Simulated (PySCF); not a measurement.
# One shape, several levels: CH4ClInOS (SMILES C[O][In]([SH])[Cl])

We compute a comparison of 6 runs (HF/3-21G, HF/def2-SVP, PBE0/STO-3G, PBE0/def2-SVP, B3LYP/def2-SVPD, BLYP/def2-SVPD) of CH4ClInOS. The job is set up through a Python script.

The results are computed with PySCF 2.14.0.

### Step 1. The structure to begin with

CH4ClInOS: 9 atoms, total charge 0, spin state singlet. As SMILES, `C[O][In]([SH])[Cl]`. Geometry: a GFN2-xTB relaxation, a rough one for these elements and not checked as a minimum. This is one conformer, not always the lowest.

Bond lengths: C1–O2 1.403 Å, O2–In3 2.011 Å, In3–S4 2.409 Å, In3–Cl5 2.314 Å, C1–H6 1.094 Å, C1–H7 1.095 Å, C1–H8 1.096 Å, S4–H9 1.328 Å. Some angles: C1–O2–In3 124.8°, O2–In3–S4 107.7°, O2–In3–Cl5 117.2°, S4–In3–Cl5 135.1°, O2–C1–H6 107.0°, O2–C1–H7 111.3°, O2–C1–H8 112.6°, In3–S4–H9 88.4°, H6–C1–H7 108.8°, H6–C1–H8 108.2°.

### Step 2. Energy and forces at HF/3-21G (run 1)

job.py reads:

```python
import pyscf.grad
from pyscf import gto, scf

mol = gto.M(
    atom='''
C      1.845147     2.008987     1.485854
O      0.424565    -0.206169     1.162389
In    -1.585650    -1.062253    -1.947344
S     -3.339014    -5.223071    -1.360452
Cl    -1.831504     1.989919    -5.069757
H      2.105986     2.267029     3.520938
H      3.703995     1.848114     0.590275
H      0.884637     3.685797     0.739299
H     -2.208183    -5.308373     0.878798
''',
    unit='bohr',
    max_memory=1860,
    basis='3-21g',
    charge=0,
    verbose=3,
)

mf = scf.RHF(mol)
mf.conv_tol = 1e-10
mf.kernel()
if not mf.converged:
    mf = mf.newton().run(mf.mo_coeff, mf.mo_occ)

e_final = mf.e_tot
print('Final energy', e_final)
grad = mf.Gradients().kernel()
mf.analyze()
```

The run is started by

```console
$ OMP_NUM_THREADS=1 python job.py
```

Output:

```text
converged SCF energy = -6682.13217540301
[... 22 lines left out ...]
MO #13  energy= -17.5801870710242  occ= 2
[... 13 lines left out ...]
MO #27  energy= -5.08265238163592  occ= 2
[... 13 lines left out ...]
MO #41  energy= -0.617560527418337 occ= 2
[... 13 lines left out ...]
MO #55  energy= 0.192447481126665  occ= 0
[... 13 lines left out ...]
MO #69  energy= 0.831595439777079  occ= 0
[... 13 lines left out ...]
MO #83  energy= 3.30102015001146   occ= 0
[... 10 lines left out ...]
Dipole moment(X, Y, Z, Debye):  1.13328,  0.60502,  1.08468
```

Run time: 7.5 s. Hardware: 1 thread of Intel Xeon at 2.70GHz, shared host; peak memory 0.17 GiB.

### Step 3. Energy and gradient at HF/def2-SVP (core potential) (run 2)

input.py reads:

```python
from pyscf import gto, scf

mol = gto.Mole()
mol.atom = '''
C      0.976410     1.063110     0.786280
O      0.224670    -0.109100     0.615110
In    -0.839090    -0.562120    -1.030490
S     -1.766930    -2.763930    -0.719920
Cl    -0.969190     1.053020    -2.682800
H      1.114440     1.199660     1.863200
H      1.960070     0.977980     0.312360
H      0.468130     1.950440     0.391220
H     -1.168520    -2.809070     0.465040
'''
mol.ecp = {'In': 'def2-svp'}
mol.spin = 0
mol.charge = 0
mol.max_memory = 1860
mol.basis = 'def2-svp'
mol.verbose = 4
mol.build()

hf = scf.RHF(mol)
hf.conv_tol = 1e-10
hf.kernel()
if not hf.converged:
    hf = hf.newton().run(hf.mo_coeff, hf.mo_occ)

energy = hf.e_tot
print('E = %.10f Eh' % energy)
grad = hf.nuc_grad_method().kernel()
hf.analyze()
```

The run is started by

```console
$ OMP_NUM_THREADS=1 python input.py
```

Output:

```text
PySCF version 2.14.0

[... 98 lines left out ...]
MO #10  energy= -6.65367324878914  occ= 2
[... 19 lines left out ...]
MO #30  energy= -0.519409608998774 occ= 2
[... 19 lines left out ...]
MO #50  energy= 0.458409565402131  occ= 0
[... 19 lines left out ...]
MO #70  energy= 1.02103165916215   occ= 0
[... 19 lines left out ...]
MO #90  energy= 2.00410772535962   occ= 0
[... 19 lines left out ...]
MO #110 energy= 61.6308269346491   occ= 0
[... 122 lines left out ...]
Dipole moment(X, Y, Z, Debye):  0.36593,  0.11306,  0.17052
```

Run time: 22 s. Hardware: 1 thread of Intel Xeon at 2.70GHz, shared host; peak memory 0.26 GiB.

Runs 3 to 5 aren't shown in full; the table further down has their settings and results.

### Step 4. Energy and gradient at BLYP/def2-SVPD (core potential) (run 6)

input.xyz reads:

```xyz
9
CH4ClInOS
C      0.976410     1.063110     0.786280
O      0.224670    -0.109100     0.615110
In    -0.839090    -0.562120    -1.030490
S     -1.766930    -2.763930    -0.719920
Cl    -0.969190     1.053020    -2.682800
H      1.114440     1.199660     1.863200
H      1.960070     0.977980     0.312360
H      0.468130     1.950440     0.391220
H     -1.168520    -2.809070     0.465040
```

job.py reads:

```python
# C[O][In]([SH])[Cl]
import pyscf.grad
from pyscf import gto, dft

mol = gto.M(
    atom='input.xyz',
    basis='def2-svpd',
    ecp={'In': 'def2-svp'},
    max_memory=1860,
    charge=0,
    verbose=4,
    spin=0,
)

mf = dft.RKS(mol)
mf.xc = 'blyp'
mf.grids.level = 5
mf.conv_tol = 1e-10
mf.kernel()
if not mf.converged:
    mf = mf.newton().run(mf.mo_coeff, mf.mo_occ)

e_final = mf.e_tot
print('Final energy', e_final)
grad = mf.Gradients().kernel()
mf.analyze()
```

The run is started by

```console
$ OMP_NUM_THREADS=1 python job.py
```

Output:

```text
PySCF version 2.14.0

[... 129 lines left out ...]
MO #16  energy= -2.96162003044479  occ= 2
[... 28 lines left out ...]
MO #45  energy= 0.0490788764142353 occ= 0
[... 28 lines left out ...]
MO #74  energy= 0.268040899796616  occ= 0
[... 28 lines left out ...]
MO #103 energy= 0.668987670220813  occ= 0
[... 28 lines left out ...]
MO #132 energy= 1.42506386695688   occ= 0
[... 28 lines left out ...]
MO #161 energy= 60.706496465731    occ= 0
[... 173 lines left out ...]
Dipole moment(X, Y, Z, Debye):  0.37892, -0.14514,  0.56557
```

It took 2.1 min on 1 thread of Intel Xeon at 2.70GHz, shared host; peak memory 2 GiB.

### Step 5. Overview of the runs

```tsv
run	level	core potential	integration grid	energy (Eh)	dipole moment (D)	HOMO energy (eV)	LUMO energy (eV)	wall time
1	HF/3-21G	–	–	-6682.132175	1.68	-10.83	0.65	7.5 s
2	HF/def2-SVP (core potential)	def2-svp	–	-1161.023694	0.42	-10.61	1.17	22 s
3	PBE0/STO-3G	–	5	-6647.521296	2.14	-3.85	2.11	38 s
4	PBE0/def2-SVP (core potential)	def2-svp	5	-1163.561515	0.70	-7.48	-2.25	83 s
5	B3LYP/def2-SVPD (core potential)	def2-svp	5	-1164.103051	0.56	-7.49	-2.86	2.5 min
6	BLYP/def2-SVPD (core potential)	def2-svp	5	-1163.915011	0.70	-6.20	-3.33	2.1 min
```

### Step 6. Results

```
                       quantity           value
            run 6: total energy  -1163.91501 Eh
           run 6: dipole moment          0.70 D
             run 6: HOMO energy        -6.20 eV
             run 6: LUMO energy        -3.33 eV
           run 6: HOMO–LUMO gap         2.86 eV
run 6: largest force on an atom      1.206 eV/Å
```

In words: The dipole moment (its size) runs from 0.42 D (HF/def2-SVP) to 2.14 D (PBE0/STO-3G). The two ends differ in method and basis and core potential. The HOMO–LUMO gap runs from 2.86 eV (BLYP/def2-SVPD) to 11.78 eV (HF/def2-SVP). The two ends differ in method and basis. Totals of different functionals can't be ranked against each other. Some runs of one species differ in core potentials or relativity; totals across that change don't compare. In run 3 the basis is minimal, so the values are rough. In runs 1, 3 relativity is left out where basis or elements ask for it. All runs together took 7.1 min, the longest 2.5 min.
